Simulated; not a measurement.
# TaOF: a trial structure relaxed, part 3 of 4

Where does this trial cell of TaOF go when cell and atoms are let free?

DFT PBE, scalar-relativistic, plane waves, PAW. The steps go on from the part before.

## (6) Full relaxation

The end of the coarse run is made exact in the group found at a tolerance of 0.06 Å and reduced to its primitive cell.

input.yaml reads:

```yaml
crystal:
  lattice:
    - [3.7492863598, 0.0, 0.0]
    - [0.0, 3.7492863598, 0.0]
    - [0.0, 0.0, 5.929835863]
  atoms:
    - { symbol: Ta, position: [0.5, 0.5, 0.0] }
    - { symbol: Ta, position: [0.5, 0.5, 0.5] }
    - { symbol: O, position: [0.0, 0.0, 0.75] }
    - { symbol: O, position: [0.0, 0.0, 0.25] }
    - { symbol: F, position: [0.5, 0.0, 0.5] }
    - { symbol: F, position: [0.0, 0.5, 0.0] }
basis:
  ecutwfc: 420
kpoints:
  mp_grid: { grid: [10, 10, 6] }
hamiltonian:
  xc: pbe
scf:
  occupations: { method: gaussian, width: 0.1 }
output:
  forces: true
  stress: true
  eigenvalues: true
relax:
  adjacent_minimum: "off"
  f_tol: 0.01
  max_steps: 80
  cell: { stress_tol: 0.05 }
```

Command:

```console
> dft run input.yaml --threads 1 --pin off --max-ram 2560MiB --backend cpu --events-out ev --progress --plain --runs-dir out
```

Log:

```text
Warning: RAYON_NUM_THREADS=1 ignored (pool sized by the plan → 1); use --threads N
Engine: dft, x86_64-unknown-linux-gnu
Pseudopotentials: kind: paw
Pseudopotential: Ta, paw, valence charge 13, recommended cutoff 420 eV (normal), Ta.paw
Pseudopotential: O, paw, valence charge 6, recommended cutoff 420 eV (normal), O.paw
Pseudopotential: F, paw, valence charge 7, recommended cutoff 420 eV (normal), F.paw
Functional definition: PBE
  parameter kappa = 0.804
  parameter beta = 0.06672455060314922
  exchange = pbe_x(kappa = kappa, mu = beta*pi^2/3)
  correlation = pbe_c(beta = beta)
Crystal: 6 atoms, lattice volume = 83.357 Å³
Basis set: ecut = 420 eV, 1611 PW (Γ), exchange–correlation on 54×54×80 points (8 copies of the dense FFT grid, shifted against one another)
Bands: 32, of which v1, the nominal top of the filled ones, is band 26 counted from 1 (25 counted from 0)
Symmetry: 16 space group operations
Space group: P42/mmc (ITA 131), of the structure as read, at distance tolerance 4.4e-5 Å
k-points: 84 of 600
Non-local potential: Ta, projectors of the file, l = 0: 3, l = 1: 2, l = 2: 2, l = 3: 1
Non-local potential: O, projectors of the file, l = 0: 2, l = 1: 2, l = 2: 1
Non-local potential: F, projectors of the file, l = 0: 2, l = 1: 2, l = 2: 1
PAW form: soft (Blöchl's): semilocal exchange-correlation on the pseudo side does not see the compensation charge
PAW one-centre angular grid: Ta, 590 points (default); XC on 64 Gauss nodes
PAW one-centre angular grid: O, 110 points (default); XC on 64 Gauss nodes
PAW one-centre angular grid: F, 110 points (default); XC on 64 Gauss nodes
Initial density: superposition of atomic densities (neutral atoms: chi_scale 0, normalization atom), corrected by the library's trained network
Initial wavefunctions: pseudopotential atomic-orbital guess
Functional: x = pbe(κ = 0.804, μ = 0.2195149727645171), c = pbe(β = 0.06672455060314922)
SCF iter   1: F=—  HF=-22606.641379 eV  |F-HF|=—  |Δ(HF+E_count)|=         —  Δρ=1.13e-2  dr2=1.04e-1  ethr=1.77e-3  ⟨swp⟩=5.6  Hψ=10831  notcnv=0
preconditioner: auto → Kerker (q_TF=auto, 2.522 Å⁻¹)  [metal: Δε(μ)=0.002 eV  Ē_g=7.526 eV  σ=0.100 eV  W_gap=0.01  n_scr=20 (ndim 8)  ℏωp=23.0 eV  f_vac=0.000  D(μ)=3.92/eV (n_scr^D=36)]
SCF iter   2: F=—  HF=-22606.631295 eV  |F-HF|=—  |Δ(HF+E_count)|=   1.01e-2  Δρ=6.25e-3  dr2=3.39e-2  ethr=1.99e-4  ⟨swp⟩=1.0  Hψ=3361  notcnv=0  defer=1
SCF iter   3: F=—  HF=-22606.626696 eV  |F-HF|=—  |Δ(HF+E_count)|=   4.60e-3  Δρ=1.09e-3  dr2=1.28e-3  ethr=6.53e-5  ⟨swp⟩=2.5  Hψ=4276  notcnv=0  defer=1
SCF iter   4: F=—  HF=-22606.626593 eV  |F-HF|=—  |Δ(HF+E_count)|=   1.03e-4  Δρ=4.12e-4  dr2=1.63e-4  ethr=2.47e-6  ⟨swp⟩=2.2  Hψ=3964  notcnv=0  defer=1
SCF iter   5: F=—  HF=-22606.626575 eV  |F-HF|=—  |Δ(HF+E_count)|=   1.79e-5  Δρ=1.74e-4  dr2=1.78e-5  ethr=3.14e-7  ⟨swp⟩=2.0  Hψ=3964  notcnv=0  defer=1
SCF iter   6: F=—  HF=-22606.627618 eV  |F-HF|=—  |Δ(HF+E_count)|=   1.04e-3  Δρ=4.20e-5  dr2=1.05e-6  ethr=3.42e-8  ⟨swp⟩=2.2  Hψ=4671  notcnv=0  defer=13
SCF iter   7: F=-22606.627619 eV  HF=-22606.627619 eV  |F-HF|=2.79e-8  |Δ(HF+E_count)|=   6.32e-7  Δρ=9.46e-6  dr2=6.85e-8  ethr=1.92e-10  ⟨swp⟩=4.9  Hψ=11360  notcnv=0
SCF 1 converged in 7 iterations: F = -22606.627619 eV  dr2 = 6.85e-8
relax step   1: F+E_penalty+E_count = -22606.62761869 eV  Δ(F+E_penalty+E_count) = +0.000e0 eV  max|allowed force component| = 1.735e-18 eV/Å  Δτ_max = 0.0000 Å  P = -0.098 GPa  Ω = 83.357 Å³  (7 SCF iters, dr2 threshold 1.00e-7 eV, accepted)
Crystal: 6 atoms, lattice volume = 82.725 Å³
Initial density: handed on by an earlier stage of this run
Initial wavefunctions: those handed on with the density
iter 1 solved again at ethr=2.46e-5 eV; its pass at ethr=3.10e-3 eV (dr2=1.28e-2 eV) is discarded
SCF iter   1: F=—  HF=-22606.629891 eV  |F-HF|=—  |Δ(HF+E_count)|=         —  Δρ=3.08e-3  dr2=1.33e-2  ethr=2.46e-5  ⟨swp⟩=1.8  Hψ=13885  notcnv=0
preconditioner: auto → Kerker (q_TF=auto, 2.525 Å⁻¹)  [metal: Δε(μ)=0.008 eV  Ē_g=7.474 eV  σ=0.100 eV  W_gap=0.04  n_scr=20 (ndim 8)  ℏωp=23.1 eV  f_vac=0.000  D(μ)=3.80/eV (n_scr^D=36)]
SCF iter   2: F=—  HF=-22606.628557 eV  |F-HF|=—  |Δ(HF+E_count)|=   1.33e-3  Δρ=1.49e-3  dr2=3.64e-3  ethr=2.46e-5  ⟨swp⟩=1.0  Hψ=2688  notcnv=0
SCF iter   3: F=—  HF=-22606.627890 eV  |F-HF|=—  |Δ(HF+E_count)|=   6.66e-4  Δρ=2.63e-4  dr2=9.14e-5  ethr=7.01e-6  ⟨swp⟩=1.2  Hψ=2737  notcnv=0
SCF iter   4: F=—  HF=-22606.628871 eV  |F-HF|=—  |Δ(HF+E_count)|=   9.80e-4  Δρ=1.19e-4  dr2=8.06e-6  ethr=1.76e-7  ⟨swp⟩=2.0  Hψ=4581  notcnv=0
SCF iter   5: F=—  HF=-22606.628870 eV  |F-HF|=—  |Δ(HF+E_count)|=   4.92e-7  Δρ=3.87e-5  dr2=8.78e-7  ethr=1.55e-8  ⟨swp⟩=2.0  Hψ=3884  notcnv=0
SCF iter   6: F=-22606.628870 eV  HF=-22606.628870 eV  |F-HF|=1.88e-8  |Δ(HF+E_count)|=   2.16e-7  Δρ=7.05e-6  dr2=3.45e-8  ethr=1.15e-9  ⟨swp⟩=5.1  Hψ=10104  notcnv=0
SCF 2 converged in 6 iterations: F = -22606.628870 eV  dr2 = 3.45e-8
relax step   2: F+E_penalty+E_count = -22606.62887041 eV  Δ(F+E_penalty+E_count) = -1.252e-3 eV  max|allowed force component| = 6.476e-17 eV/Å  Δτ_max = 0.0000 Å  P = +0.598 GPa  Ω = 82.725 Å³  energy of the carried Pulay correction = +2.601e-3 eV  (6 SCF iters, dr2 threshold 6.00e-7 eV, rejected (line search))
Crystal: 6 atoms, lattice volume = 83.170 Å³
iter 1 solved again at ethr=1.03e-5 eV; its pass at ethr=3.10e-3 eV (dr2=5.35e-3 eV) is discarded
SCF iter   1: F=—  HF=-22606.628870 eV  |F-HF|=—  |Δ(HF+E_count)|=         —  Δρ=2.02e-3  dr2=5.75e-3  ethr=1.03e-5  ⟨swp⟩=2.0  Hψ=13197  notcnv=0
preconditioner: auto → Kerker (q_TF=auto, 2.523 Å⁻¹)  [metal: Δε(μ)=0.016 eV  Ē_g=7.492 eV  σ=0.100 eV  W_gap=0.09  n_scr=20 (ndim 8)  ℏωp=23.0 eV  f_vac=0.000  D(μ)=4.06/eV (n_scr^D=36)]
SCF iter   2: F=—  HF=-22606.628289 eV  |F-HF|=—  |Δ(HF+E_count)|=   5.80e-4  Δρ=9.43e-4  dr2=1.50e-3  ethr=1.03e-5  ⟨swp⟩=1.0  Hψ=2690  notcnv=0
SCF iter   3: F=—  HF=-22606.628007 eV  |F-HF|=—  |Δ(HF+E_count)|=   2.82e-4  Δρ=1.96e-4  dr2=4.99e-5  ethr=2.89e-6  ⟨swp⟩=1.2  Hψ=2727  notcnv=0
SCF iter   4: F=—  HF=-22606.629018 eV  |F-HF|=—  |Δ(HF+E_count)|=   1.01e-3  Δρ=9.17e-5  dr2=4.35e-6  ethr=9.60e-8  ⟨swp⟩=2.0  Hψ=4418  notcnv=0
SCF iter   5: F=—  HF=-22606.629018 eV  |F-HF|=—  |Δ(HF+E_count)|=   5.04e-7  Δρ=2.59e-5  dr2=4.34e-7  ethr=8.36e-9  ⟨swp⟩=2.0  Hψ=4151  notcnv=0
SCF iter   6: F=—  HF=-22606.629018 eV  |F-HF|=—  |Δ(HF+E_count)|=   1.09e-7  Δρ=5.89e-6  dr2=1.87e-8  ethr=8.36e-10  ⟨swp⟩=2.4  Hψ=3902  notcnv=0
SCF iter   7: F=—  HF=-22606.629018 eV  |F-HF|=—  |Δ(HF+E_count)|=   1.07e-8  Δρ=1.50e-6  dr2=2.35e-9  ethr=3.59e-11  ⟨swp⟩=2.0  Hψ=3828  notcnv=0
SCF iter   8: F=—  HF=-22606.629018 eV  |F-HF|=—  |Δ(HF+E_count)|=  5.89e-10  Δρ=3.22e-7  dr2=9.47e-11  ethr=4.53e-12  ⟨swp⟩=2.3  Hψ=3865  notcnv=0
SCF iter   9: F=-22606.629018 eV  HF=-22606.629018 eV  |F-HF|=1.46e-11  |Δ(HF+E_count)|=  2.55e-11  Δρ=6.17e-8  dr2=2.77e-12  ethr=1.00e-12  ⟨swp⟩=4.1  Hψ=8777  notcnv=0
SCF 3 converged in 9 iterations: F = -22606.629018 eV  dr2 = 2.77e-12
relax step   3: F+E_penalty+E_count = -22606.62901763 eV  Δ(F+E_penalty+E_count) = -1.399e-3 eV  max|allowed force component| = 7.401e-17 eV/Å  Δτ_max = 0.0000 Å  P = +0.064 GPa  Ω = 83.170 Å³  energy of the carried Pulay correction = +7.912e-4 eV  (9 SCF iters, accepted)
Crystal: 6 atoms, lattice volume = 83.183 Å³
iter 1 solved again at ethr=2.56e-9 eV; its pass at ethr=3.10e-3 eV (dr2=1.33e-6 eV) is discarded
SCF iter   1: F=—  HF=-22606.627960 eV  |F-HF|=—  |Δ(HF+E_count)|=         —  Δρ=5.21e-5  dr2=1.42e-6  ethr=2.56e-9  ⟨swp⟩=2.2  Hψ=13176  notcnv=0
preconditioner: auto → Kerker (q_TF=auto, 2.523 Å⁻¹)  [metal: Δε(μ)=0.024 eV  Ē_g=7.478 eV  σ=0.100 eV  W_gap=0.13  n_scr=20 (ndim 8)  ℏωp=23.0 eV  f_vac=0.000  D(μ)=3.96/eV (n_scr^D=36)]
SCF iter   2: F=—  HF=-22606.628984 eV  |F-HF|=—  |Δ(HF+E_count)|=   1.02e-3  Δρ=2.32e-5  dr2=3.91e-7  ethr=2.56e-9  ⟨swp⟩=3.0  Hψ=5081  notcnv=0
SCF iter   3: F=—  HF=-22606.628983 eV  |F-HF|=—  |Δ(HF+E_count)|=   6.83e-8  Δρ=8.13e-6  dr2=6.17e-8  ethr=7.52e-10  ⟨swp⟩=2.2  Hψ=4460  notcnv=0
iter 4 did not close the SCF: its close was put off for the readings that it lacked (scf_convergence_deferred on its scf_iter line)
SCF iter   4: F=-22606.628983 eV  HF=-22606.628983 eV  |F-HF|=1.20e-9  |Δ(HF+E_count)|=   1.25e-8  Δρ=2.51e-6  dr2=6.16e-9  ethr=1.19e-10  ⟨swp⟩=2.2  Hψ=4604  notcnv=0
iter 5 did not close the SCF: its close was put off for the readings that it lacked (scf_convergence_deferred on its scf_iter line)
SCF iter   5: F=-22606.628983 eV  HF=-22606.628983 eV  |F-HF|=2.04e-10  |Δ(HF+E_count)|=  8.00e-11  Δρ=1.21e-6  dr2=8.87e-10  ethr=1.18e-11  ⟨swp⟩=2.0  Hψ=3274  notcnv=0
SCF iter   6: F=-22606.628983 eV  HF=-22606.628983 eV  |F-HF|=1.82e-11  |Δ(HF+E_count)|=  3.27e-11  Δρ=5.06e-7  dr2=9.80e-11  ethr=1.71e-12  ⟨swp⟩=2.0  Hψ=8158  notcnv=0
SCF 4 converged in 6 iterations: F = -22606.628983 eV  dr2 = 9.80e-11
relax step   4: F+E_penalty+E_count = -22606.62898347 eV  Δ(F+E_penalty+E_count) = +3.415e-5 eV  max|allowed force component| = 2.630e-29 eV/Å  Δτ_max = 0.0000 Å  P = +0.028 GPa  Ω = 83.183 Å³  energy of the carried Pulay correction = +7.491e-4 eV  (6 SCF iters, dr2 threshold 2.25e-8 eV, accepted)
Initial wavefunctions: pseudopotential atomic-orbital guess (no wavefunctions were taken with the density)
iter 1 solved again at ethr=2.58e-8 eV; its pass at ethr=3.10e-3 eV (dr2=1.34e-5 eV) is discarded
SCF iter   1: F=—  HF=-22606.627190 eV  |F-HF|=—  |Δ(HF+E_count)|=         —  Δρ=4.36e-5  dr2=3.44e-7  ethr=2.58e-8  ⟨swp⟩=3.7  Hψ=18940  notcnv=0
SCF iter   2: F=—  HF=-22606.628217 eV  |F-HF|=—  |Δ(HF+E_count)|=   1.03e-3  Δρ=1.90e-5  dr2=5.93e-8  ethr=6.62e-10  ⟨swp⟩=3.0  Hψ=6025  notcnv=0
SCF iter   3: F=—  HF=-22606.628217 eV  |F-HF|=—  |Δ(HF+E_count)|=   4.71e-8  Δρ=1.13e-5  dr2=2.13e-8  ethr=1.14e-10  ⟨swp⟩=1.0  Hψ=2688  notcnv=0
SCF iter   4: F=—  HF=-22606.628217 eV  |F-HF|=—  |Δ(HF+E_count)|=   2.64e-8  Δρ=1.45e-6  dr2=7.67e-10  ethr=4.10e-11  ⟨swp⟩=2.2  Hψ=3930  notcnv=0
SCF iter   5: F=—  HF=-22606.628217 eV  |F-HF|=—  |Δ(HF+E_count)|=  1.09e-10  Δρ=5.95e-7  dr2=8.60e-11  ethr=1.48e-12  ⟨swp⟩=2.0  Hψ=3163  notcnv=0
SCF iter   6: F=-22606.628217 eV  HF=-22606.628217 eV  |F-HF|=3.64e-12  |Δ(HF+E_count)|=  1.09e-11  Δρ=2.76e-7  dr2=2.12e-11  ethr=1.00e-12  ⟨swp⟩=4.0  Hψ=8065  notcnv=0
SCF 5 converged in 6 iterations: F = -22606.628217 eV  dr2 = 2.12e-11
relax step   5: F+E_penalty+E_count = -22606.62821680 eV  Δ(F+E_penalty+E_count) = +7.667e-4 eV  max|allowed force component| = 9.252e-18 eV/Å  Δτ_max = 0.0000 Å  P = +0.010 GPa  Ω = 83.183 Å³  stress off target by 3.10e-2 GPa  SCF on the basis re-selected at this cell (its energy is not comparable with the rows above)  (6 SCF iters)
basis re-selected at this cell: Δ(F+E_penalty+E_count) = +7.667e-4 eV, ΔP = -0.017 GPa vs the last step (what re-selecting the basis moved, of the pressure what is left beyond the Pulay correction that the steps carried, after the strain that the cell walked since its last selection, with what the two solves' SCF thresholds leave and, on support functions, any second-order correction that the steps lacked; it is no measure of the basis error at this ecutwfc). This SCF's stress stands 3.10e-2 GPa from its target on what of the cell is left free (relax.cell.stress_tol is 5.00e-2 GPa) and its largest allowed force component is 9.25e-18 eV/Å (relax.f_tol is 1.00e-2 eV/Å): within both
SCF converged after 6 iterations
Free energy (F): -22606.628217 eV
Harris-Foulkes:  -22606.628217 eV  (|F-HF|=3.64e-12)
Internal energy: -22606.608419 eV  (E = F + TS)
E sigma→0 (E₀):  -22606.618318 eV
Entropy (-TS):   -0.019798 eV (-3.300 meV/atom)
Fermi energy:    10.509399 eV
--- Per-component energies (eV) ---
  E_band       = -480.916102
  E_kinetic    = 1475.598090
  E_local      = -3386.563593  (includes V_loc(G=0)·N_el)
  E_nonlocal   = 272.165250
  E_hartree    = 1185.136124
  E_xc         = -733.794858
  E_vxc        = -787.289568  (∫ρ·V_xc dr)
  E_paw        = -17507.380387  (= ΣΔE_a)
  E_vpaw       = -425.107691  (= ΣTr[D̂ρ^β])
  E_aug_tail   = 0.009200  (compensation charges beyond the density's cutoff)
  E_ewald      = -3911.778244
  E_smearing   = -0.019798  (= −TS)
  E_closure    = 0.000000  (closes the sum)
  Σ components = -22606.628217   (vs F -22606.628217, Δ=0.00e0)
--- Forces (eV/Å), atoms counted from 1 ---
  atom   1  Ta     0.00000000    -0.00000000     0.00000000
  atom   2  Ta     0.00000000     0.00000000     0.00000000
  atom   3  O      0.00000000     0.00000000     0.00000000
  atom   4  O      0.00000000     0.00000000     0.00000000
  atom   5  F      0.00000000     0.00000000     0.00000000
  atom   6  F      0.00000000     0.00000000     0.00000000
  max |Σ_I F_I| component: 2.78e-17 eV/Å
--- Stress (GPa, compression-positive) ---
        0.031002       0.000000       0.000000
        0.000000       0.031002       0.000000
        0.000000       0.000000      -0.030506
  P = ⅓ Tr σ = 0.0105 GPa (0.105 kbar)
--- Band table (eV; the first three rows and the last of 84) ---
  k-point 0: bands = ["-59.3719", "-59.3419", "-26.3742", "-26.3742", "-25.7620", "-25.7620", "-25.6461", "-25.1093", "-16.9181", "-16.8727", "-6.1697", "-6.0079", "2.5137", "2.5137", "2.7576", "2.7576", "2.7949", "2.9598", "6.6074", "6.6947", "7.6826", "7.6826", "8.8134", "8.8134", "9.1372", "9.8888", "10.5831", "10.6637", "10.8870", "10.8870", "11.1511", "12.4963"]
  k-point 1: bands = ["-59.3699", "-59.3439", "-26.3740", "-26.3740", "-25.7623", "-25.7623", "-25.6114", "-25.1467", "-16.9150", "-16.8757", "-6.1596", "-6.0194", "2.5198", "2.5198", "2.7492", "2.7492", "2.7973", "2.9420", "6.7199", "6.9659", "7.7599", "7.7599", "8.7580", "8.7580", "8.8699", "10.0843", "10.5887", "10.6942", "10.9443", "10.9443", "11.1161", "12.3195"]
  k-point 2: bands = ["-59.3644", "-59.3494", "-26.3734", "-26.3734", "-25.7629", "-25.7629", "-25.5159", "-25.2476", "-16.9065", "-16.8838", "-6.1313", "-6.0505", "2.5339", "2.5339", "2.7309", "2.7309", "2.8124", "2.8978", "7.0339", "7.5741", "7.9552", "7.9552", "8.5809", "8.6096", "8.6096", "10.3539", "10.5728", "10.7791", "11.0224", "11.1104", "11.1104", "11.1692"]
  k-point 83: bands = ["-59.3537", "-59.3537", "-26.8083", "-26.8083", "-25.7923", "-25.7923", "-25.3697", "-25.3697", "-15.1976", "-15.1976", "-6.0906", "-6.0906", "-1.1685", "-1.1685", "1.6705", "1.6705", "2.0347", "2.0347", "7.3289", "7.3289", "8.2258", "8.2258", "9.2536", "9.2536", "9.6494", "9.6494", "11.6422", "11.6422", "12.4740", "12.4740", "12.7453", "12.7453"]
--- Relaxed structure (4 steps of the walk, 3 accepted, 1 SCFs on fresh bases) ---
  F+E_penalty+E_count = -22606.62821680 eV   max|allowed force component| = 9.252e-18 eV/Å   (the final SCF, on the basis selected at the relaxed cell)
  cell:  # Å, volume = 83.1831 Å³
    - [3.751342893365816, -2.0662640126773271e-35, 0.0]
    - [-2.0662640126773271e-35, 3.751342893365816, 0.0]
    - [0.0, 0.0, 5.911008386162263]
  atoms:
    - { symbol: Ta, position: [0.5000000000000001, 0.5000000000000001, -1.3532765977022596e-36] }
    - { symbol: Ta, position: [0.5000000000000001, 0.5000000000000001, 0.5] }
    - { symbol: O, position: [-1.3122059020063726e-35, -1.327255093619061e-37, 0.75] }
    - { symbol: O, position: [-1.4727306125417172e-35, 1.4725215959915408e-36, 0.25] }
    - { symbol: F, position: [0.5000000000000001, -1.201845163513327e-37, 0.5] }
    - { symbol: F, position: [7.746153349531087e-36, 0.5000000000000001, -1.3532765977022596e-36] }
```

Wall time 32 s (1 thread of Intel Xeon 6975P-C (Granite Rapids), shared host); peak memory 0.52 GiB.

The steps of the relaxation:

| step | energy from step 1 (eV/cell) | largest force component (eV/Å) | pressure (GPa) | volume (Å³) |
| --- | --- | --- | --- | --- |
| 1 | 0.0000 | 0.0000 | -0.10 | 83.36 |
| 2 | -0.0013 | 0.0000 | 0.60 | 82.73 |
| 3 | -0.0014 | 0.0000 | 0.06 | 83.17 |
| 4 | -0.0014 | 0.0000 | 0.03 | 83.18 |
| 5 | -0.0006 | 0.0000 | 0.01 | 83.18 |

Step 1 is the start. Step 5 repeats the geometry before it on a plane-wave basis chosen anew for that cell, so its energy need not be comparable with the rows above. Step 2 was tried and not accepted. The walk judges its steps with a correction for the finite basis (Pulay term) that this column leaves out, so accepted steps can climb here and lower ones be refused.

|  | before | after | change |
| --- | --- | --- | --- |
| a (Å) | 3.749 | 3.751 | +0.1 % |
| b (Å) | 3.749 | 3.751 | +0.1 % |
| c (Å) | 5.930 | 5.911 | -0.3 % |
| volume (Å³/atom) | 13.89 | 13.86 | -0.2 % |
| shortest distance (Å) | 1.875 | 1.876 | +0.1 % |
| space group (0.01 Å) | P4_2/mmc | P4_2/mmc | same |

Forces and stress were held to the start's 16 operations: a distortion of lower symmetry was not tested.

(Continued in part 4 of 4.)
